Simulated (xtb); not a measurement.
**C2H6FGaO (SMILES C[O][GaH][CH2]F) at GFN2-xTB**

Wanted: an optimisation with harmonic vibrations of C2H6FGaO. 

The results are computed with xtb 6.7.1.

19 further runs of the same task are left out: 19 set aside as unsound or not needed.

## (1) The system as given

The species is C2H6FGaO (11 atoms), meant as a singlet with charge 0. As SMILES, `C[O][GaH][CH2]F`. The shape comes from GFN2-xTB, which is rough for such elements, and wasn't checked as a minimum. This is one conformer, not always the lowest. The run starts from this shape.

Bond lengths: C1–O2 1.413 Å, O2–Ga3 1.715 Å, Ga3–C4 2.038 Å, C4–F5 1.404 Å, C1–H6 1.092 Å, C1–H7 1.093 Å, C1–H8 1.093 Å, Ga3–H9 1.556 Å, C4–H10 1.093 Å, C4–H11 1.093 Å. Some angles: C1–O2–Ga3 159.9°, O2–Ga3–C4 116.9°, Ga3–C4–F5 94.8°, O2–C1–H6 111.2°, O2–C1–H7 109.4°, O2–C1–H8 109.0°, O2–Ga3–H9 124.7°, C4–Ga3–H9 118.4°, Ga3–C4–H10 118.2°, Ga3–C4–H11 118.2°.

## (2) An optimisation with harmonic vibrations at GFN2-xTB

Contents of input.inp:

```
$chrg 0
$spin 0
$end
```

Contents of struc.xyz:

```xyz
11

C     -1.44173     0.76881     1.72189
O     -0.56809     0.35442     0.69094
Ga     0.57184     0.44300    -0.58759
C      1.13298    -1.31829    -1.44551
F      2.02064    -0.72715    -2.35793
H     -1.61340     1.84642     1.68567
H     -1.00908     0.50956     2.69110
H     -2.39751     0.25152     1.60737
H      1.19795     1.76075    -1.12740
H      0.39111    -1.86588    -2.03289
H      1.71528    -2.02316    -0.84566
```

The run is started by

```
$ xtb --ohess vtight -I input.inp -- struc.xyz > out.txt 2> xtb.err
```

The log of the run:

```text
* xtb version 6.7.1
[...]
          :  # basis functions                  32          :
[...]
          :  # electrons                        30          :
[...]
          :  Hamiltonian                  GFN2-xTB          :
[...]
          :  net charge                          0          :
          :  unpaired electrons                  0          :
[...]
   *** convergence criteria satisfied after 12 iterations ***
[...]
   *** GEOMETRY OPTIMIZATION CONVERGED AFTER 22 ITERATIONS ***
[...]
   *** convergence criteria satisfied after 3 iterations ***
[...]
         ::                     SUMMARY                     ::
         :::::::::::::::::::::::::::::::::::::::::::::::::::::
         :: total energy             -17.336397503489 Eh    ::
         :: gradient norm              0.000053162244 Eh/a0 ::
         :: HOMO-LUMO gap              4.256967800488 eV    ::
         ::.................................................::
         :: SCC energy               -17.447110433365 Eh    ::
         :: -> isotropic ES            0.046387612635 Eh    ::
         :: -> anisotropic ES          0.003670942751 Eh    ::
         :: -> anisotropic XC         -0.000086996583 Eh    ::
         :: -> dispersion             -0.004715147157 Eh    ::
         :: repulsion energy           0.110712929876 Eh    ::
         :: add. restraining           0.000000000000 Eh    ::
         :: total charge               0.000000000000 e     ::
         :::::::::::::::::::::::::::::::::::::::::::::::::::::
[...]
        15        2.0000           -0.4098175             -11.1517 (HOMO)
        16                         -0.2533768              -6.8947 (LUMO)
[...]
     #   Z          covCN         q      C6AA      α(0)
     1   6 C        3.628     0.046    20.210     6.475
     2   8 O        1.608    -0.341    19.763     6.000
     3  31 Ga       2.632     0.160   214.668    32.857
     4   6 C        3.482     0.035    21.843     6.980
     5   9 F        0.893    -0.213    11.359     3.982
     6   1 H        0.924     0.045     2.387     2.416
     7   1 H        0.924     0.047     2.356     2.400
     8   1 H        0.924     0.047     2.355     2.400
     9   1 H        0.904     0.011     2.879     2.654
    10   1 H        0.924     0.081     1.965     2.192
    11   1 H        0.924     0.081     1.965     2.192
[...]
molecular dipole:
                 x           y           z       tot (Debye)
 q only:       -0.412      -0.171       0.442
   full:       -0.404      -0.198       0.429       1.580
molecular quadrupole (traceless):
[...]
          | TOTAL ENERGY              -17.336397503490 Eh   |
          | TOTAL ENTHALPY            -17.254570275433 Eh   |
          | TOTAL FREE ENERGY         -17.298293679411 Eh   |
          | GRADIENT NORM               0.000053214525 Eh/α |
[...]
```

Standard error:

```text
normal termination of xtb
```

It also wrote vibspectrum:

```text
$vibrational spectrum
#  mode     symmetry     wave number   IR intensity    selection rules
#                         cm**(-1)      (km*mol⁻¹)        IR
     1                      -0.00         0.00000          -
     2                      -0.00         0.00000          -
     3                      -0.00         0.00000          -
     4                      -0.00         0.00000          -
     5                       0.00         0.00000          -
     6                       0.00         0.00000          -
     7        a             39.08         5.04117         YES
     8        a             54.94         0.26030         YES
     9        a             75.20         3.01475         YES
    10        a            118.07        19.72386         YES
    11        a            156.10        12.20403         YES
    12        a            181.91         6.08038         YES
    13        a            325.34        33.94739         YES
    14        a            434.38        26.47803         YES
    15        a            484.47       109.74602         YES
    16        a            559.33        66.87484         YES
    17        a            568.82        55.04130         YES
    18        a            937.63        70.67524         YES
    19        a           1098.02       202.47745         YES
    20        a           1124.49        15.72803         YES
    21        a           1130.46        10.34618         YES
    22        a           1131.11         1.15317         YES
    23        a           1147.05        56.31213         YES
    24        a           1396.18         1.21309         YES
    25        a           1408.09         0.71636         YES
    26        a           1475.76         2.10412         YES
    27        a           1478.06         3.28709         YES
    28        a           1646.40       365.55791         YES
    29        a           2925.06        14.99284         YES
    30        a           2926.91        12.17256         YES
    31        a           2953.40        36.61506         YES
    32        a           2955.18        34.97073         YES
    33        a           2964.82        35.15105         YES
$end
```

It took 0.4 s on 1 thread of Intel Xeon Platinum 8488C (Sapphire Rapids), shared host.

## (3) Outcome

At GFN2-xTB:

| quantity | value |
| --- | --- |
| total energy at the end | -17.33640 Eh |
| dipole moment | 1.58 D |
| HOMO energy | -11.15 eV |
| LUMO energy | -6.89 eV |
| HOMO–LUMO gap | 4.26 eV |
| dispersion energy | -12.38 kJ/mol |
| mean polarisability (D4 model) | 70.5 bohr³ |
| lowest harmonic wavenumber | 39 cm⁻¹ |
| highest harmonic wavenumber | 2965 cm⁻¹ |
| zero-point energy | 189.6 kJ/mol |

In words: At the final geometry: Bond lengths: C1–O2 1.413 Å, O2–Ga3 1.714 Å, Ga3–C4 2.039 Å, C4–F5 1.403 Å, C1–H6 1.091 Å, C1–H7 1.092 Å, C1–H8 1.092 Å, Ga3–H9 1.555 Å, C4–H10 1.093 Å, C4–H11 1.093 Å. Some angles: C1–O2–Ga3 161.0°, O2–Ga3–C4 117.6°, Ga3–C4–F5 94.6°, O2–C1–H6 111.2°, O2–C1–H7 109.2°, O2–C1–H8 109.2°, O2–Ga3–H9 124.2°, C4–Ga3–H9 118.2°, Ga3–C4–H10 118.3°, Ga3–C4–H11 118.3°. All 27 modes are real, so the shape is a minimum at this level. Mulliken charges run from -0.34 on O2 to +0.16 on Ga3.
